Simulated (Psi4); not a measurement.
**HfN4H8 (SMILES N[Hf](N)(N)N) at PBE0/def2-SVP (core potential)**

Aim: the vertical ionisation energy of HfN4H8 at PBE0/def2-SVP (core potential), from 2 runs. 

Program for the calculation: Psi4 1.11.

4 further runs of the same task are left out: 4 that didn't finish. Runs told in other sessions of the task aren't counted.

## (1) The system as given

HfN4H8: 13 atoms, total charge 0, spin state singlet. As SMILES, `N[Hf](N)(N)N`. The shape is that of a PBE0-D4/def2-TZVP optimisation. This is one conformer, not always the lowest.

Bond lengths: N1–Hf2 2.048 Å, Hf2–N3 2.048 Å, Hf2–N4 2.048 Å, Hf2–N5 2.048 Å, N1–H6 1.010 Å, N1–H7 1.011 Å, N3–H8 1.011 Å, N3–H9 1.010 Å, N4–H10 1.010 Å, N4–H11 1.011 Å, N5–H12 1.010 Å, N5–H13 1.011 Å. Some angles: N1–Hf2–N3 108.5°, N1–Hf2–N4 109.9°, N1–Hf2–N5 109.9°, N3–Hf2–N4 110.0°, N3–Hf2–N5 110.0°, N4–Hf2–N5 108.5°, Hf2–N1–H6 127.0°, Hf2–N1–H7 124.3°, Hf2–N3–H8 124.3°, Hf2–N3–H9 127.0°.

## (2) Energy and gradient at PBE0/def2-SVP (core potential)

File h8hfn4.json:

```json
{
 "schema_name": "qcschema_input",
 "schema_version": 1,
 "molecule": {
  "schema_name": "qcschema_molecule",
  "schema_version": 2,
  "symbols": ["N", "Hf", "N", "N", "N", "H", "H", "H", "H", "H", "H", "H", "H"],
  "geometry": [-3.57590985, 1.02018755, -1.07204163, 0.00032125, -0.00035905, 0.00034015, -0.17542328, -3.45432487, 1.73860473, 2.30206437, -0.19832676, -3.10502789, 1.44923096, 2.6343727, 2.43750104, -4.4069925, 2.72037414, -0.82994882, -4.85997875, -0.18199952, -1.81695277, -1.54778018, -3.97547354, 2.96099297, 0.96820118, -4.95163047, 1.43842173, 1.7636247, -0.2187169, -4.93513316, 4.21047988, -0.15401268, -3.03482457, 1.66836361, 2.45702191, 4.32441147, 2.20374191, 4.30288749, 1.89367565],
  "molecular_charge": 0,
  "molecular_multiplicity": 1,
  "fix_symmetry": "c1",
  "fix_com": true,
  "fix_orientation": true
 },
 "driver": "gradient",
 "model": {
  "method": "pbe0",
  "basis": "def2-SVP"
 },
 "keywords": {
  "reference": "rks",
  "puream": true,
  "e_convergence": 1e-09,
  "d_convergence": 1e-08,
  "scf_type": "pk",
  "dft_radial_points": 99,
  "dft_spherical_points": 590,
  "scf_properties": ["QUADRUPOLE", "MULLIKEN_CHARGES", "LOWDIN_CHARGES"]
 }
}
```

Command:

```console
$ psi4 --qcschema h8hfn4.json -n 1 --memory 2200MB
```

stdout:

```text
[...]
    !!!  WARNING: ECP capability is in beta. Please check occupations closely.  !!!
[...]
  Running in c1 symmetry.
[...]
  Nuclear repulsion =  208.064739195197006
[...]
  Multiplicity = 1
[...]
  Nalpha       = 24
  Nbeta        = 24
[...]
    Number of basis functions: 128
[...]
   @RKS iter   1:  -270.60491845170992   -4.26337e-01   1.14373e-02 ADIIS/DIIS
[...]
   @RKS iter  11:  -271.55105002504035   -7.95808e-12   9.03570e-09 DIIS
[...]
  @RKS Final Energy:  -271.55105002504035
   => Energetics <=
    Nuclear Repulsion Energy =            208.0647391951970064
    One-Electron Energy =                -797.1053478558858387
    Two-Electron Energy =                 345.1850241400097730
    DFT Exchange-Correlation Energy =     -27.6954655043613052
    Empirical Dispersion Energy =           0.0000000000000000
    VV10 Nonlocal Energy =                  0.0000000000000000
    Total Energy =                       -271.5510500250403538
[...]
 Multipole Moments:
 ------------------------------------------------------------------------------------
     Multipole            Electronic (a.u.)      Nuclear  (a.u.)        Total (a.u.)
 ------------------------------------------------------------------------------------
 L = 1.  Multiply by 2.5417464519 to convert [e a0] to [Debye]
 Dipole X            :         -0.0026984            0.0032503            0.0005519
 Dipole Y            :         -0.0099019            0.0075022           -0.0023997
 Dipole Z            :          0.0034390           -0.0020220            0.0014170
 Magnitude           :                                                    0.0028410
 L = 2.  Multiply by 1.3450342976 to convert [e a0^2] to [Debye ang]
 Quadrupole XX       :       -249.4735587          216.3761703          -33.0973884
 Quadrupole XY       :         -4.3876545            5.0361529            0.6484984
[...]
  -Total Gradient:
     Atom            X                  Y                   Z
    ------   -----------------  -----------------  -----------------
       1       -0.007147445614     0.001471188622    -0.001959966976
       2       -0.000002955005    -0.000014913686     0.000026446588
       3       -0.000885455642    -0.006679576391     0.003364348902
       4        0.004861402302    -0.000020911730    -0.005814393117
       5        0.003198562850     0.005268728479     0.004331006084
       6        0.003665834570    -0.005574164102    -0.000416116667
       7        0.004670019432     0.003654476850     0.002621225310
       8        0.004367390248     0.002195521166    -0.004225041022
       9       -0.003500283698     0.005695427359     0.000398575235
      10        0.000974684020     0.000107357681     0.006652272012
      11       -0.006484790405    -0.000060502396     0.000276683507
      12       -0.001131828797    -0.000254235229    -0.006596012657
[...]
```

Run time: 37 s. Hardware: 1 thread of Intel Xeon 6975P-C (Granite Rapids), shared host; peak memory 0.94 GiB.

## (3) The doublet cation

File calc.inp:

```
memory 2200 MB

molecule {
  1 2
  N     -1.892290     0.539860    -0.567300
  Hf     0.000170    -0.000190     0.000180
  N     -0.092830    -1.827950     0.920030
  N      1.218200    -0.104950    -1.643110
  N      0.766900     1.394050     1.289870
  H     -2.332080     1.439560    -0.439190
  H     -2.571790    -0.096310    -0.961490
  H     -0.819050    -2.103730     1.566890
  H      0.512350    -2.620290     0.761180
  H      0.933270    -0.115740    -2.611560
  H      2.228090    -0.081500    -1.605960
  H      0.882860     1.300200     2.288380
  H      1.166170     2.276990     1.002090
  units angstrom
  symmetry c1
}

set reference uks
set puream true
set e_convergence 1e-09
set d_convergence 1e-08
set scf_type pk
set dft_radial_points 99
set dft_spherical_points 590
set maxiter 100

gradient("pbe0/def2-SVP")
```

Command:

```console
$ psi4 -n 1 calc.inp calc.out
```

calc.out:

```text
[...]
    !!!  WARNING: ECP capability is in beta. Please check occupations closely.  !!!
[...]
  Running in c1 symmetry.
[...]
  Nuclear repulsion =  208.064739135954852
[...]
  Multiplicity = 2
[...]
  Nalpha       = 24
  Nbeta        = 23
[...]
    Number of basis functions: 128
[...]
   @UKS iter   1:  -270.47256766919088   -3.14912e-01   1.01707e-02 ADIIS/DIIS
[...]
   @UKS iter  24:  -271.24479535044549   -1.04023e-11   8.99419e-09 DIIS
[...]
   @S^2 Observed:                7.733913039E-01
[...]
  @UKS Final Energy:  -271.24479535044549
   => Energetics <=
    Nuclear Repulsion Energy =            208.0647391359548521
    One-Electron Energy =                -787.1979946415597169
    Two-Electron Energy =                 335.3407246059642830
    DFT Exchange-Correlation Energy =     -27.4522644508049005
    Empirical Dispersion Energy =           0.0000000000000000
    VV10 Nonlocal Energy =                  0.0000000000000000
    Total Energy =                       -271.2447953504454858
  UHF NO Occupations:
  HONO-2 :   22  A 1.9961325
  HONO-1 :   23  A 1.9953656
[...]
 Multipole Moments:
 ------------------------------------------------------------------------------------
     Multipole            Electronic (a.u.)      Nuclear  (a.u.)        Total (a.u.)
 ------------------------------------------------------------------------------------
 L = 1.  Multiply by 2.5417464519 to convert [e a0] to [Debye]
 Dipole X            :          0.0656655           -0.0079493            0.0577163
 Dipole Y            :          0.0265775            0.0152611            0.0418386
 Dipole Z            :          0.0018374           -0.0115348           -0.0096974
 Magnitude           :                                                    0.0719422
[...]
  -Total Gradient:
     Atom            X                  Y                   Z
    ------   -----------------  -----------------  -----------------
       1       -0.006078425435     0.006175552312    -0.011292834892
       2       -0.004505237460    -0.002607094618     0.000771127631
       3        0.006010424219    -0.006431412446     0.011349726590
       4        0.004382184252     0.003919212834    -0.008758614691
       5        0.007214648801     0.003582339184     0.006586032475
       6        0.004382730466    -0.010744114122     0.002475672703
       7        0.006979913419     0.005709809315     0.005997194195
       8        0.006212358977     0.002834950477    -0.008345095081
       9       -0.008521473201     0.008036663982    -0.001670158227
      10        0.001780153077    -0.003624608925     0.011256004145
      11       -0.010785554479     0.002877039145     0.001167339642
      12       -0.005251493203     0.001308603441    -0.010631912304
[...]
```

It took 89 s on 1 thread of Intel Xeon 6975P-C (Granite Rapids), shared host; peak memory 0.93 GiB.

## (4) What came out

At PBE0/def2-SVP (core potential):

| quantity | value |
| --- | --- |
| singlet HfN4H8: total energy | -271.55105 Eh |
| singlet HfN4H8: dipole moment | 0.01 D |
| singlet HfN4H8: HOMO energy | -6.53 eV |
| singlet HfN4H8: LUMO energy | 0.37 eV |
| singlet HfN4H8: HOMO–LUMO gap | 6.90 eV |
| singlet HfN4H8: largest force on an atom | 0.390 eV/Å |
| doublet cation: total energy | -271.24480 Eh |
| doublet cation: HOMO energy (highest over α and β) | -11.29 eV |
| doublet cation: LUMO energy (lowest over α and β) | -10.15 eV |
| doublet cation: ⟨S²⟩ | 0.773 |
| doublet cation: largest force on an atom | 0.739 eV/Å |
| vertical ionisation energy (to the doublet cation) | 8.334 eV |

In words: The vertical ionisation energy comes to 8.33 eV (804 kJ/mol). The largest force (singlet HfN4H8) is 0.39 eV/Å: the shape isn't a stationary point for this species at this level. −ε(HOMO) before ionisation, 6.53 eV, is 1.80 eV below this ionisation energy. Mulliken charges (singlet HfN4H8) run from -0.51 on N3 to +0.93 on Hf2.
